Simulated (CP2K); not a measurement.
# AM1 run of GeH2ClO (SMILES [O][GeH2][Cl])

What is the vertical ionisation energy of GeH2ClO at AM1? 

The calculation is run with CP2K 2026.2.

1 further run of the same task is left out (set aside as unsound or not needed).

**1. The structure to begin with**

The species is GeH2ClO (5 atoms), meant as a doublet with charge 0. As SMILES, `[O][GeH2][Cl]`. Geometry: relaxed at PBE0-D4/def2-TZVP.

Bond lengths: O1–Ge2 1.781 Å, Ge2–Cl3 2.144 Å, Ge2–H4 1.531 Å, Ge2–H5 1.531 Å. Angles: O1–Ge2–Cl3 110.8°, O1–Ge2–H4 106.5°, O1–Ge2–H5 106.5°, Cl3–Ge2–H4 108.2°, Cl3–Ge2–H5 108.2°, H4–Ge2–H5 116.7°.

**2. Energy and forces at AM1**

gas.inp

```
&GLOBAL
    PROJECT gas
    RUN_TYPE ENERGY_FORCE
    PRINT_LEVEL MEDIUM
&END GLOBAL
&FORCE_EVAL
    METHOD QS
    &DFT
        CHARGE 0
        MULTIPLICITY 2
        UNRESTRICTED_KOHN_SHAM T
        # Quickstep
        &QS
            METHOD AM1
            EPS_DEFAULT 1.0E-10
            &SE
                &COULOMB
                    CUTOFF [angstrom] 50
                    RC_RANGE [angstrom] 0
                &END COULOMB
                &EXCHANGE
                    CUTOFF [angstrom] 50
                    RC_RANGE [angstrom] 0
                &END EXCHANGE
            &END SE
        &END QS
        # cluster boundary conditions
        &POISSON
            PERIODIC NONE
            POISSON_SOLVER ANALYTIC
        &END POISSON
        # SCF settings
        &SCF
            SCF_GUESS ATOMIC
            EPS_SCF 1.0E-06
            MAX_SCF 80
            &DIAGONALIZATION
                ALGORITHM STANDARD
            &END DIAGONALIZATION
            &MIXING
                METHOD DIRECT_P_MIXING
                ALPHA 0.4
            &END MIXING
        &END SCF
        # extra output
        &PRINT
            &MOMENTS
                PERIODIC F
                REFERENCE COM
                MAX_MOMENT 1
            &END MOMENTS
            &MO ON
                ENERGIES T
                OCCUPATION_NUMBERS T
                NDIGITS 6
                &EACH
                    QS_SCF 0
                &END EACH
                ADD_LAST NUMERIC
            &END MO
            &HIRSHFELD OFF
            &END HIRSHFELD
        &END PRINT
    &END DFT
    # structure
    &SUBSYS
        &CELL
            ABC [angstrom] 12.8 12.6 12.5
            PERIODIC NONE
        &END CELL
        &COORD
            UNIT bohr
            O     -0.5147614    -1.1183399     3.0717498
            Ge     0.2337591    -0.1534458    -0.0651956
            Cl    -2.5456501     2.4379357    -1.4719077
            H      0.1530678    -2.5394140    -1.6988638
            H      2.7676929     1.2339912     0.0857936
        &END COORD
        &TOPOLOGY
            &CENTER_COORDINATES
            &END CENTER_COORDINATES
        &END TOPOLOGY
    &END SUBSYS
    # extra output
    &PRINT
        &FORCES ON
        &END FORCES
    &END PRINT
&END FORCE_EVAL
```

Started as:

```bash
OMP_NUM_THREADS=1 cp2k.psmp -i gas.inp -o gas.out
```

Log:

```text
CP2K| version string:                                       CP2K version 2026.2
 CP2K| Input file name                                                   gas.inp

 GLOBAL| Basis set file name                                           BASIS_SET
 GLOBAL| Potential file name                                           POTENTIAL
 GLOBAL| Coordinate file name                                      __STD_INPUT__
 GLOBAL| Method name                                                        CP2K
 GLOBAL| Project name                                                        gas
 GLOBAL| Run type                                                   ENERGY_FORCE
 GLOBAL| FFT library                                                       FFTW3
 GLOBAL| Diagonalization library                                       ScaLAPACK
 GLOBAL| Global print level                                               MEDIUM
 GLOBAL| Total number of message passing processes                             1
 GLOBAL| Number of threads for this process                                    1
 GLOBAL| CPU model name                          AMD EPYC 7R43 64-Core Processor

 CELL| Volume [angstrom^3]:                                          2016.000000
 CELL| Vector a [angstrom]:      12.800     0.000     0.000   |a| =    12.800000
 CELL| Vector b [angstrom]:       0.000    12.600     0.000   |b| =    12.600000
 CELL| Vector c [angstrom]:       0.000     0.000    12.500   |c| =    12.500000
 CELL| Angle (b,c), alpha [degree]:                                    90.000000
 CELL| Angle (a,c), beta  [degree]:                                    90.000000
 CELL| Angle (a,b), gamma [degree]:                                    90.000000
 CELL| Numerically orthorhombic:                                             YES
 CELL| Periodicity                                                          NONE

 GENERATE|  Preliminary Number of Bonds generated:                             0
 GENERATE|  Achieved consistency in connectivity generation.

                                   2008 - 2015

 SEMIEMPIRICAL|                             Coulomb Integral cutoff/taper values
 SEMIEMPIRICAL| Cutoff [a.u.]                                             94.486
 SEMIEMPIRICAL| Taper  [a.u.]                                             94.486
 SEMIEMPIRICAL| Range  [a.u.]                                              0.000

 SEMIEMPIRICAL|                            Exchange Integral cutoff/taper values
 SEMIEMPIRICAL| Cutoff [a.u.]                                             94.486
 SEMIEMPIRICAL| Taper  [a.u.]                                             94.486
 SEMIEMPIRICAL| Range  [a.u.]                                              0.000

 ATOMIC KIND INFORMATION

  1. Atomic kind: O                                     Number of atoms:       1

     Orbital Basis Set                                             Oxygen_STO-6G

       Number of orbital shell sets:                                           2
       Number of orbital shells:                                               2
       Number of primitive Cartesian functions:                               12
       Number of Cartesian basis functions:                                    4
       Number of spherical basis functions:                                    4
       Norm type:                                                              2

     AE Potential information for                                         Oxygen
       Gaussian exponent of the core charge distribution:               3.753049
       Electronic configuration (s p d ...):                       2   4   0   0

  2. Atomic kind: Ge                                    Number of atoms:       1

     Orbital Basis Set                                          Germanium_STO-6G

       Number of orbital shell sets:                                           2
       Number of orbital shells:                                               2
       Number of primitive Cartesian functions:                               12
       Number of Cartesian basis functions:                                    4
       Number of spherical basis functions:                                    4
       Norm type:                                                              2

     AE Potential information for                                      Germanium
       Gaussian exponent of the core charge distribution:               1.343725
       Electronic configuration (s p d ...):                       2   2   0   0

  3. Atomic kind: Cl                                    Number of atoms:       1

     Orbital Basis Set                                           Chlorine_STO-6G

       Number of orbital shell sets:                                           2
       Number of orbital shells:                                               2
       Number of primitive Cartesian functions:                               12
       Number of Cartesian basis functions:                                    4
       Number of spherical basis functions:                                    4
       Norm type:                                                              2

     AE Potential information for                                       Chlorine
       Gaussian exponent of the core charge distribution:               2.040608
       Electronic configuration (s p d ...):                       2   5   0   0

  4. Atomic kind: H                                     Number of atoms:       2

     Orbital Basis Set                                           Hydrogen_STO-6G

       Number of orbital shell sets:                                           1
       Number of orbital shells:                                               1
       Number of primitive Cartesian functions:                                6
       Number of Cartesian basis functions:                                    1
       Number of spherical basis functions:                                    1
       Norm type:                                                              2

     AE Potential information for                                       Hydrogen
       Gaussian exponent of the core charge distribution:              12.500000
       Electronic configuration (s p d ...):                       1   0   0   0

 MOLECULE KIND INFORMATION

 All atoms are their own molecule, skipping detailed information

 TOTAL NUMBERS AND MAXIMUM NUMBERS

  Total number of            - Atomic kinds:                                   4
                             - Atoms:                                          5
                             - Shell sets:                                     8
                             - Shells:                                         8
                             - Primitive Cartesian functions:                 48
                             - Cartesian basis functions:                     14
                             - Spherical basis functions:                     14

  Maximum angular momentum of the orbital basis functions:                     1

 MODULE QUICKSTEP: ATOMIC COORDINATES IN ANGSTROM

   Atom Kind Element         X             Y             Z       Z(eff)     Mass
      1    1 O     8      6.068850      5.735050      7.512250   6.0000  15.9994
      2    2 Ge   32      6.464950      6.245650      5.852250   4.0000  72.6400
      3    3 Cl   17      4.994150      7.616950      5.107850   7.0000  35.4530
      4    4 H     1      6.422250      4.983050      4.987750   1.0000   1.0079
      5    4 H     1      7.805850      6.979850      5.932150   1.0000   1.0079

 SCF PARAMETERS         Density guess:                                    ATOMIC
                        --------------------------------------------------------
                        max_scf:                                              80
                        max_scf_history:                                       0
                        max_diis:                                              4
                        --------------------------------------------------------
                        eps_scf:                                        1.00E-06
                        eps_scf_history:                                0.00E+00
                        eps_diis:                                       1.00E-01
                        eps_eigval:                                     1.00E-05
                        --------------------------------------------------------
                        level_shift [a.u.]:                             0.000000
                        --------------------------------------------------------
                        Mixing method:                           DIRECT_P_MIXING
                        --------------------------------------------------------
                        No outer SCF

 PW_GRID| Information for grid number                                          1
 PW_GRID| Cutoff [a.u.]                                                      1.0
 PW_GRID| spherical cutoff:                                                   NO
 PW_GRID|   Bounds   1             -6       5                Points:          12
 PW_GRID|   Bounds   2             -6       5                Points:          12
 PW_GRID|   Bounds   3             -6       5                Points:          12
 PW_GRID| Volume element (a.u.^3)   7.873         Volume (a.u.^3)     13604.6425
 PW_GRID| Grid span                                                    FULLSPACE

 POISSON| Solver                                                        ANALYTIC
 POISSON| Periodicity                                                       NONE

 Extrapolation method: initial_guess

 Spin 1

 Number of electrons:                                                         10
 Number of occupied orbitals:                                                 10
 Number of molecular orbitals:                                                10

 Spin 2

 Number of electrons:                                                          9
 Number of occupied orbitals:                                                  9
 Number of molecular orbitals:                                                 9

 Number of orbital functions:                                                 14
 Number of independent orbital functions:                                     14

 SCF WAVEFUNCTION OPTIMIZATION

  Step     Update method      Time    Convergence         Total energy    Change
  ------------------------------------------------------------------------------
     1 P_Mix/Diag. 0.40E+00    0.0     0.38398668       -27.0608678406 -2.71E+01
     2 P_Mix/Diag. 0.40E+00    0.0     0.22383689       -27.8512158521 -7.90E-01
     3 P_Mix/Diag. 0.40E+00    0.0     0.16138559       -28.4079111472 -5.57E-01
     4 P_Mix/Diag. 0.40E+00    0.0     0.17234280       -28.7905955489 -3.83E-01
     5 P_Mix/Diag. 0.40E+00    0.0     0.15072592       -29.0450540372 -2.54E-01
     6 P_Mix/Diag. 0.40E+00    0.0     0.12364122       -29.2108749154 -1.66E-01
     7 P_Mix/Diag. 0.40E+00    0.0     0.09837520       -29.3179502180 -1.07E-01
     8 DIIS/Diag.  0.65E-02    0.0     0.13282150       -29.3869110730 -6.90E-02
     9 P_Mix/Diag. 0.40E+00    0.0     0.00618811       -29.5142360174 -1.27E-01
    10 DIIS/Diag.  0.65E-03    0.0     0.00759537       -29.5142839594 -4.79E-05
    11 DIIS/Diag.  0.13E-02    0.0     0.00448237       -29.5144551993 -1.71E-04
    12 DIIS/Diag.  0.17E-02    0.0     0.00090878       -29.5143800360  7.52E-05
    13 DIIS/Diag.  0.16E-02    0.0     0.00023773       -29.5143933065 -1.33E-05
    14 DIIS/Diag.  0.16E-02    0.0     0.02015839       -29.5143906380  2.67E-06
    15 DIIS/Diag.  0.28E-03    0.0     0.00088877       -29.5145793743 -1.89E-04
    16 DIIS/Diag.  0.18E-03    0.0     0.00095352       -29.5145812851 -1.91E-06
    17 DIIS/Diag.  0.50E-04    0.0     0.00030582       -29.5145826985 -1.41E-06
    18 DIIS/Diag.  0.89E-05    0.0     0.00006279       -29.5145827865 -8.80E-08
    19 DIIS/Diag.  0.39E-05    0.0     0.00002227       -29.5145827908 -4.34E-09
    20 DIIS/Diag.  0.18E-05    0.0     0.00001158       -29.5145827914 -5.84E-10
    21 DIIS/Diag.  0.98E-06    0.0     0.00000721       -29.5145827916 -1.77E-10
    22 DIIS/Diag.  0.55E-06    0.0     0.00000252       -29.5145827916 -5.25E-11
    23 DIIS/Diag.  0.43E-06    0.0     0.00000344       -29.5145827917 -1.11E-11
    24 DIIS/Diag.  0.20E-06    0.0     0.00000030       -29.5145827917 -7.62E-12

  *** SCF run converged in    24 steps ***

  Core-core repulsion energy [eV]:                            702.86209818196471
  Core Hamiltonian energy [eV]:                             -1314.83771562238189
  Two-electron integral energy [eV]:                         -382.31404853935214
  Electronic energy [eV]:                                   -1505.99473989205808

  Total energy [eV]:                                         -803.13264171009325

  Atomic reference energy [eV]:                               802.03893354413663
  Heat of formation [kcal/mol]:                               -25.22151147347789

 MO| ALPHA EIGENVALUES AND OCCUPATION NUMBERS
 MO|
 MO|  Index      Eigenvalue [a.u.]        Eigenvalue [eV]             Occupation
 MO|      1              -1.342014             -36.518056               1.000000
 MO|      2              -1.308280             -35.600116               1.000000
 MO|      3              -0.595418             -16.202145               1.000000
 MO|      4              -0.577648             -15.718594               1.000000
 MO|      5              -0.562355             -15.302447               1.000000
 MO|      6              -0.540811             -14.716212               1.000000
 MO|      7              -0.481331             -13.097672               1.000000
 MO|      8              -0.469169             -12.766726               1.000000
 MO|      9              -0.445045             -12.110295               1.000000
 MO|     10              -0.428595             -11.662663               1.000000
 MO| Sum:                                                              10.000000
 MO| E(Fermi):           -0.428595 a.u.        -11.662663 eV

 MO| BETA EIGENVALUES AND OCCUPATION NUMBERS
 MO|
 MO|  Index      Eigenvalue [a.u.]        Eigenvalue [eV]             Occupation
 MO|      1              -1.338829             -36.431381               1.000000
 MO|      2              -1.174444             -31.958250               1.000000
 MO|      3              -0.588947             -16.026059               1.000000
 MO|      4              -0.537540             -14.627218               1.000000
 MO|      5              -0.524952             -14.284679               1.000000
 MO|      6              -0.496741             -13.517009               1.000000
 MO|      7              -0.450800             -12.266884               1.000000
 MO|      8              -0.441714             -12.019638               1.000000
 MO|      9              -0.431108             -11.731035               1.000000
 MO| Sum:                                                               9.000000
 MO| E(Fermi):           -0.431108 a.u.        -11.731035 eV

 POPULATION ANALYSIS

 # Atom  Element  Kind  Atomic population (alpha,beta)   Net charge  Spin moment
      1     O        1           3.686470     2.664311    -0.350781     1.022159
      2     Ge       2           1.489305     1.629667     0.881029    -0.140362
      3     Cl       3           3.677914     3.684815    -0.362730    -0.006901
      4     H        4           0.573156     0.510608    -0.083764     0.062548
      5     H        4           0.573156     0.510599    -0.083754     0.062557
 # Total charge and spin        10.000000     9.000000    -0.000000

 SE_DIPOLE| Dipole type                                             non-periodic
 SE_DIPOLE| Moment [a.u.]          -0.89898223       0.45442461       0.35644540
 SE_DIPOLE| Moment [Debye]         -2.28498469       1.15503205       0.90599374
 SE_DIPOLE| Derivative [a.u.]       0.00000000       0.00000000       0.00000000

 ENERGY| Total FORCE_EVAL ( QS ) energy [hartree]            -29.514582791664498

 FORCES| Atomic forces [hartree/bohr]
 FORCES|   Atom     x               y               z               |f|
 FORCES|      1 -1.12386181E-02 -1.05497371E-02  3.87711474E-02   4.17229596E-02
 FORCES|      2  9.67196519E-03  1.44698093E-02 -4.47374412E-02   4.80037596E-02
 FORCES|      3 -7.08444430E-04 -1.19283708E-03  3.55640612E-03   3.81743085E-03
 FORCES|      4 -1.51756543E-03 -5.19755711E-03 -6.09153319E-04   5.44873128E-03
 FORCES|      5  3.79266277E-03  2.47032206E-03  3.01904094E-03   5.44071596E-03
 FORCES| Sum     9.71445147E-17 -2.77555756E-16  1.31838984E-16
 FORCES| Total atomic force                                       3.22266617E-16

 MEMORY| Estimated peak process memory [MiB]                                 187

 -------------------------------------------------------------------------------
 ----                             MULTIGRID INFO                            ----
 -------------------------------------------------------------------------------
 total grid count     :          1806              cutoff [a.u.]            1.00

 -------------------------------------------------------------------------------
 -                                                                             -
 -                                T I M I N G                                  -
 -                                                                             -
 -------------------------------------------------------------------------------
 SUBROUTINE                       CALLS  ASD         SELF TIME        TOTAL TIME
                                MAXIMUM       AVERAGE  MAXIMUM  AVERAGE  MAXIMUM
 CP2K                                 1  1.0    0.005    0.005    0.090    0.090
 qs_forces                            1  2.0    0.000    0.000    0.077    0.077
 qs_energies                          1  3.0    0.000    0.000    0.075    0.075
 scf_env_do_scf                       1  4.0    0.000    0.000    0.073    0.073
 scf_env_do_scf_inner_loop           24  5.0    0.001    0.001    0.073    0.073
 qs_scf_new_mos                      24  6.0    0.000    0.000    0.056    0.056
 calculate_dm_sparse                 48  7.0    0.000    0.000    0.030    0.030
 cp_dbcsr_plus_fm_fm_t               48  8.0    0.000    0.000    0.030    0.030
 dbcsr_multiply_generic              48  9.0    0.002    0.002    0.024    0.024
 rebuild_ks_matrix                   25  6.9    0.000    0.000    0.014    0.014
 build_se_fock_matrix                25  7.9    0.000    0.000    0.014    0.014
 qs_ks_update_qs_env                 24  6.0    0.000    0.000    0.014    0.014
 build_fock_matrix_coulomb           25  8.9    0.002    0.002    0.012    0.012
 make_m2s                            96 10.0    0.001    0.001    0.011    0.011
 eigensolver_simple                  48  7.0    0.003    0.003    0.010    0.010
 -------------------------------------------------------------------------------

 -------------------------------------------------------------------------------
```

Wall time 1.3 s (1 thread of AMD EPYC 7R43 (Zen 3), shared host); peak memory 0.18 GiB.

[end of part 1 of 2]
